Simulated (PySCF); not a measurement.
# CH6AsB: core binding energies at several levels of theory, part 2 of 2

PySCF 2.14.0. Atoms count from 0. The steps go on from the part before.

## 8. Core holes by ΔSCF: SCAN, X2C

The job: settings as JSON, then the geometry in Å.

```
{"job": {"kind": "xps", "basis": "pcX-1"}, "charge": 0, "multiplicity": 1}
C     -1.217297    -0.413394    -0.187253
B     -0.084992     0.605381     0.144130
As     1.798891     0.424014    -0.517141
H     -0.954522    -1.221892    -0.883974
H     -2.137487     0.088965    -0.529372
H     -1.490297    -0.880246     0.780007
H     -0.346721     1.619650     0.753161
H      1.965082    -1.074802    -0.337388
H      2.526942     0.835031     0.748371
```

Level: delta-SCF UKS SCAN, pcX-1 on the ionised atom, pcseg-1 elsewhere, spin-free X2C.

Log:

```text
ground state, core basis on atom 0 (C), 95 functions
  cycle   1  E = -2321.89792560  |g| = 3.70e-01
  cycle   2  E = -2321.87597248  |g| = 4.68e-01
  cycle   3  E = -2321.93510272  |g| = 3.79e-02
  cycle   4  E = -2321.93542842  |g| = 2.55e-02
  cycle   5  E = -2321.93567263  |g| = 4.48e-03
  cycle   6  E = -2321.93568011  |g| = 1.71e-03
  cycle   7  E = -2321.93568193  |g| = 3.51e-04
  E(ground) = -2321.83874667 Eh
hole in C 1s of atom 0
  cycle   1  E = -2310.70926218  |g| = 1.50e+00
  cycle   2  E = -2310.06243195  |g| = 1.72e+00
  cycle   3  E = -2311.16793917  |g| = 3.94e-01
  cycle   4  E = -2311.18161912  |g| = 3.24e-01
  cycle   5  E = -2311.26406514  |g| = 5.27e-02
  cycle   6  E = -2311.26614867  |g| = 1.11e-02
  cycle   7  E = -2311.26624956  |g| = 3.91e-03
  cycle   8  E = -2311.26626228  |g| = 1.12e-03
  cycle   9  E = -2311.26626341  |g| = 5.35e-04
  cycle  10  E = -2311.26626310  |g| = 1.99e-04
  E(ion) = -2311.16844035 Eh   <S^2> = 0.7663   hole on atom = 1.000   binding energy = 290.354 eV
ground state, core basis on atom 1 (B), 95 functions
  cycle   1  E = -2321.93199240  |g| = 3.61e-02
  cycle   2  E = -2321.93170721  |g| = 4.33e-02
  cycle   3  E = -2321.93225806  |g| = 5.67e-03
  cycle   4  E = -2321.93226508  |g| = 3.54e-03
  cycle   5  E = -2321.93226891  |g| = 2.16e-04
  E(ground) = -2321.83731563 Eh
hole in B 1s of atom 1
  cycle   1  E = -2314.30932092  |g| = 1.16e+00
  cycle   2  E = -2312.55935242  |g| = 1.90e+00
  cycle   3  E = -2314.53254362  |g| = 5.01e-01
  cycle   4  E = -2314.61521503  |g| = 3.85e-01
  cycle   5  E = -2314.73193795  |g| = 7.20e-02
  cycle   6  E = -2314.73597664  |g| = 3.89e-02
  cycle   7  E = -2314.73717384  |g| = 1.73e-02
  cycle   8  E = -2314.73753914  |g| = 1.04e-02
  cycle   9  E = -2314.73773482  |g| = 1.04e-02
  cycle  10  E = -2314.73789266  |g| = 5.96e-03
  cycle  11  E = -2314.73794561  |g| = 9.76e-03
  cycle  12  E = -2314.70229448  |g| = 4.40e-01
  cycle  13  E = -2314.63910252  |g| = 6.79e-01
  cycle  14  E = -2314.73792137  |g| = 1.70e-02
  cycle  15  E = -2314.73794041  |g| = 4.80e-03
  cycle  16  E = -2314.73791001  |g| = 1.61e-02
  cycle  17  E = -2314.73793463  |g| = 1.94e-03
  cycle  18  E = -2314.73793019  |g| = 4.13e-03
  cycle  19  E = -2314.73792910  |g| = 3.83e-03
  cycle  20  E = -2314.73792962  |g| = 4.03e-03
  cycle  21  E = -2314.73792424  |g| = 7.20e-03
  cycle  22  E = -2314.73792600  |g| = 6.31e-03
  cycle  23  E = -2314.73647071  |g| = 1.69e-01
  cycle  24  E = -2314.73816576  |g| = 5.67e-02
  cycle  25  E = -2314.73802950  |g| = 4.16e-02
  cycle  26  E = -2314.68620706  |g| = 5.12e-01
  cycle  27  E = -2314.73808827  |g| = 6.23e-02
  cycle  28  E = -2314.73806733  |g| = 5.04e-02
  cycle  29  E = -2314.73805409  |g| = 4.12e-02
  cycle  30  E = -2314.73805470  |g| = 4.47e-02
  cycle  31  E = -2314.73806385  |g| = 5.18e-02
  cycle  32  E = -2314.73805766  |g| = 4.82e-02
  cycle  33  E = -2314.73792564  |g| = 1.38e-02
  cycle  34  E = -2314.73789187  |g| = 2.51e-02
  cycle  35  E = -2314.73794123  |g| = 7.30e-03
  cycle  36  E = -2314.73792462  |g| = 7.66e-03
  cycle  37  E = -2314.73793150  |g| = 4.32e-03
  cycle  38  E = -2314.73792641  |g| = 1.99e-02
  cycle  39  E = -2314.73791951  |g| = 1.72e-02
  cycle  40  E = -2314.73797594  |g| = 2.96e-02
  cycle  41  E = -2314.73791491  |g| = 1.66e-02
  cycle  42  E = -2314.73791059  |g| = 1.38e-02
  cycle  43  E = -2314.73796378  |g| = 3.03e-03
  cycle  44  E = -2314.73800143  |g| = 2.12e-02
  cycle  45  E = -2314.73801271  |g| = 2.34e-02
  cycle  46  E = -2314.73797878  |g| = 1.52e-02
  cycle  47  E = -2314.73495579  |g| = 1.92e-01
  cycle  48  E = -2314.73817878  |g| = 9.27e-02
  cycle  49  E = -2314.73812852  |g| = 5.09e-02
  cycle  50  E = -2314.73796829  |g| = 1.37e-02
hole again with damping 0.5
  cycle   1  E = -2314.30932092  |g| = 1.16e+00
  cycle   2  E = -2312.55935242  |g| = 1.90e+00
  cycle   3  E = -2313.90740989  |g| = 9.99e-01
  cycle   4  E = -2314.23916135  |g| = 8.25e-01
  cycle   5  E = -2314.39701850  |g| = 6.49e-01
  cycle   6  E = -2312.71457007  |g| = 1.69e+00
  cycle   7  E = -2314.71857232  |g| = 1.57e-01
  cycle   8  E = -2314.73536249  |g| = 4.46e-02
  cycle   9  E = -2314.73677716  |g| = 2.58e-02
  cycle  10  E = -2314.73727121  |g| = 1.67e-02
  cycle  11  E = -2314.73762532  |g| = 9.24e-03
  cycle  12  E = -2314.73772490  |g| = 6.47e-02
  cycle  13  E = -2314.73786230  |g| = 1.09e-02
  cycle  14  E = -2314.73796448  |g| = 3.26e-03
  cycle  15  E = -2314.73797128  |g| = 2.15e-03
  cycle  16  E = -2314.73797495  |g| = 7.01e-04
  cycle  17  E = -2314.73797411  |g| = 2.07e-04
  E(ion) = -2314.64313355 Eh   <S^2> = 0.9554   hole on atom = 1.000   binding energy = 195.764 eV
```

Run time: 19 s. Hardware: 1 thread of Arm Neoverse N1, shared host; peak memory 0.45 GiB.

Binding energies by hole, beside the orbital energy of the ground state; the difference holds orbital relaxation and, for a density functional, its self-interaction error:

```
     hole  stands for                environment          ΔSCF (eV)  −ε (eV)   ⟨S²⟩
C1s on C0          C0  methyl carbon bonded to B             290.35    273.1  0.766
B1s on B1          B1   boron bonded to C, As, H  195.76 (doubtful)    180.5  0.955
```

Doubtful: the ion did not converge, its hole moved, or its ⟨S²⟩ is well above 0.75.

## 9. Core-electron binding energies: SCAN, X2C

The job, as its differences from that of step 8:

```diff
@@ -1,2 +1,2 @@
-{"job": {"kind": "xps", "basis": "pcX-1"}, "charge": 0, "multiplicity": 1}
+{"job": {"kind": "xps", "basis": "def2-TZVP"}, "charge": 0, "multiplicity": 1}
 C     -1.217297    -0.413394    -0.187253
```

With the program's defaults for keys left out, this is: delta-SCF UKS SCAN, def2-TZVP on the ionised atom, pcseg-1 elsewhere, spin-free X2C.

Log:

```text
ground state, core basis on atom 0 (C), 102 functions
  cycle   1  E = -2321.91252810  |g| = 3.81e-01
  cycle   2  E = -2321.88690731  |g| = 4.89e-01
  cycle   3  E = -2321.95205569  |g| = 4.09e-02
  cycle   4  E = -2321.95249110  |g| = 2.60e-02
  cycle   5  E = -2321.95273965  |g| = 4.73e-03
  cycle   6  E = -2321.95274746  |g| = 1.86e-03
  cycle   7  E = -2321.95274929  |g| = 3.77e-04
  E(ground) = -2321.85623038 Eh
hole in C 1s of atom 0
  cycle   1  E = -2310.72483497  |g| = 1.46e+00
  cycle   2  E = -2310.07485536  |g| = 1.60e+00
  cycle   3  E = -2311.14366391  |g| = 4.36e-01
  cycle   4  E = -2311.19230323  |g| = 3.11e-01
  cycle   5  E = -2311.26699530  |g| = 5.18e-02
  cycle   6  E = -2311.26902963  |g| = 1.30e-02
  cycle   7  E = -2311.26916866  |g| = 3.67e-03
  cycle   8  E = -2311.26918103  |g| = 1.24e-03
  cycle   9  E = -2311.26918197  |g| = 5.20e-04
  cycle  10  E = -2311.26918329  |g| = 2.21e-04
  E(ion) = -2311.17136693 Eh   <S^2> = 0.7651   hole on atom = 1.000   binding energy = 290.750 eV
ground state, core basis on atom 1 (B), 102 functions
  cycle   1  E = -2321.94602330  |g| = 2.95e-02
  cycle   2  E = -2321.94567750  |g| = 3.99e-02
  cycle   3  E = -2321.94623920  |g| = 5.13e-03
  cycle   4  E = -2321.94624744  |g| = 1.50e-03
  cycle   5  E = -2321.94625002  |g| = 2.12e-04
  E(ground) = -2321.85135707 Eh
hole in B 1s of atom 1
  cycle   1  E = -2314.32065932  |g| = 1.14e+00
  cycle   2  E = -2312.65564319  |g| = 1.73e+00
  cycle   3  E = -2314.47593054  |g| = 5.66e-01
  cycle   4  E = -2314.69868333  |g| = 2.14e-01
  cycle   5  E = -2314.72953063  |g| = 8.32e-02
  cycle   6  E = -2314.73561940  |g| = 2.66e-02
  cycle   7  E = -2314.73631152  |g| = 1.38e-02
  cycle   8  E = -2314.73665097  |g| = 9.79e-03
  cycle   9  E = -2314.73698013  |g| = 8.02e-03
  cycle  10  E = -2314.73712956  |g| = 4.95e-03
  cycle  11  E = -2314.73717240  |g| = 1.44e-03
  cycle  12  E = -2314.73717305  |g| = 1.26e-03
  cycle  13  E = -2314.73717488  |g| = 4.25e-04
  E(ion) = -2314.64290933 Eh   <S^2> = 0.9467   hole on atom = 1.000   binding energy = 196.152 eV
```

Run time: 11 s. Hardware: 1 thread of Arm Neoverse N1, shared host; peak memory 0.45 GiB.

Binding energies by hole, beside the orbital energy of the ground state; the difference holds orbital relaxation and, for a density functional, its self-interaction error:

```
     hole  stands for                environment          ΔSCF (eV)  −ε (eV)   ⟨S²⟩
C1s on C0          C0  methyl carbon bonded to B             290.75    273.1  0.765
B1s on B1          B1   boron bonded to C, As, H  196.15 (doubtful)    180.6  0.947
```

Doubtful: the ion did not converge, its hole moved, or its ⟨S²⟩ is well above 0.75.

## 10. X-ray photoelectron lines: SCAN, non-relativistic

The job, as its differences from that of step 9:

```diff
@@ -1,2 +1,2 @@
-{"job": {"kind": "xps", "basis": "def2-TZVP"}, "charge": 0, "multiplicity": 1}
+{"job": {"kind": "xps", "x2c": false}, "charge": 0, "multiplicity": 1}
 C     -1.217297    -0.413394    -0.187253
```

With the program's defaults for keys left out, this is: delta-SCF UKS SCAN, pcX-2 on the ionised atom, pcseg-1 elsewhere, non-relativistic.

Log:

```text
ground state, core basis on atom 0 (C), 116 functions
  cycle   1  E = -2302.36870994  |g| = 3.85e-01
  cycle   2  E = -2302.33983387  |g| = 4.98e-01
  cycle   3  E = -2302.40685179  |g| = 4.35e-02
  cycle   4  E = -2302.40726223  |g| = 3.12e-02
  cycle   5  E = -2302.40763797  |g| = 3.99e-03
  cycle   6  E = -2302.40764080  |g| = 2.06e-03
  cycle   7  E = -2302.40764101  |g| = 3.76e-04
  E(ground) = -2302.31038854 Eh
hole in C 1s of atom 0
  cycle   1  E = -2291.18193322  |g| = 1.50e+00
  cycle   2  E = -2290.49615458  |g| = 1.75e+00
  cycle   3  E = -2291.64077092  |g| = 3.96e-01
  cycle   4  E = -2291.64856138  |g| = 3.42e-01
  cycle   5  E = -2291.73984190  |g| = 5.64e-02
  cycle   6  E = -2291.74204380  |g| = 1.25e-02
  cycle   7  E = -2291.74216457  |g| = 5.02e-03
  cycle   8  E = -2291.74218543  |g| = 1.26e-03
  cycle   9  E = -2291.74218868  |g| = 6.17e-04
  cycle  10  E = -2291.74218728  |g| = 2.19e-04
  E(ion) = -2291.64394577 Eh   <S^2> = 0.7667   hole on atom = 1.000   binding energy = 290.249 eV
ground state, core basis on atom 1 (B), 116 functions
  cycle   1  E = -2302.39993499  |g| = 3.98e-02
  cycle   2  E = -2302.39961627  |g| = 3.75e-02
  cycle   3  E = -2302.40005528  |g| = 1.41e-02
  cycle   4  E = -2302.40013274  |g| = 1.91e-03
  cycle   5  E = -2302.40013477  |g| = 3.24e-04
  E(ground) = -2302.30513748 Eh
hole in B 1s of atom 1
  cycle   1  E = -2294.77596928  |g| = 1.16e+00
  cycle   2  E = -2293.01491615  |g| = 1.93e+00
  cycle   3  E = -2295.01233732  |g| = 4.91e-01
  cycle   4  E = -2295.06827484  |g| = 4.12e-01
  cycle   5  E = -2295.20174515  |g| = 7.09e-02
  cycle   6  E = -2295.20559668  |g| = 4.07e-02
  cycle   7  E = -2295.20692686  |g| = 1.89e-02
  cycle   8  E = -2295.20736787  |g| = 1.09e-02
  cycle   9  E = -2295.20761258  |g| = 9.24e-03
  cycle  10  E = -2295.20777492  |g| = 6.29e-03
  cycle  11  E = -2295.20780960  |g| = 2.29e-03
  cycle  12  E = -2295.20781332  |g| = 1.17e-03
  cycle  13  E = -2295.20781452  |g| = 1.51e-04
  E(ion) = -2295.11239467 Eh   <S^2> = 0.9722   hole on atom = 1.000   binding energy = 195.725 eV
```

Wall time 11 s (1 thread of Arm Neoverse N1, shared host); peak memory 0.45 GiB.

Binding energies by hole, beside the orbital energy of the ground state; the difference holds orbital relaxation and, for a density functional, its self-interaction error:

```
     hole  stands for                environment          ΔSCF (eV)  −ε (eV)   ⟨S²⟩
C1s on C0          C0  methyl carbon bonded to B             290.25    273.1  0.767
B1s on B1          B1   boron bonded to C, As, H  195.72 (doubtful)    180.6  0.972
```

Doubtful: the ion did not converge, its hole moved, or its ⟨S²⟩ is well above 0.75.

## 11. Results

What follows sums up all 2 parts.

| quantity | value |
| --- | --- |
| point group | C1 |
| rotational constants (main isotopes) | 30.27, 3.27, 3.07 GHz |
| C1s binding energies, SCAN/pcX-2 | C0 290.35 eV |
| C1s binding energies, B3LYP/pcX-2 | C0 290.45 eV |
| B1s binding energies, B3LYP/pcX-2 | B1 196.12 eV |
| C1s binding energies, PBE0/pcX-2 | C0 289.90 eV |
| C1s binding energies, PBE/pcX-2 | C0 289.52 eV |
| C1s binding energies, HF/pcX-2 | C0 290.24 eV |
| C1s binding energies, SCAN/pcX-1 | C0 290.35 eV |
| C1s binding energies, SCAN/def2-TZVP | C0 290.75 eV |
| C1s binding energies, SCAN/pcX-2, non-relativistic | C0 290.25 eV |

What this shows: Single values in the summary come from the first run of each kind that ended normally (SCAN/pcX-2), which need not be the best level. Over 5 steps the energy fell by 0.104 eV; of the close pairs, B1–H6 changed most, 1.176 to 1.212 Å. No frequency check was run at this level, so the end point may be a saddle.
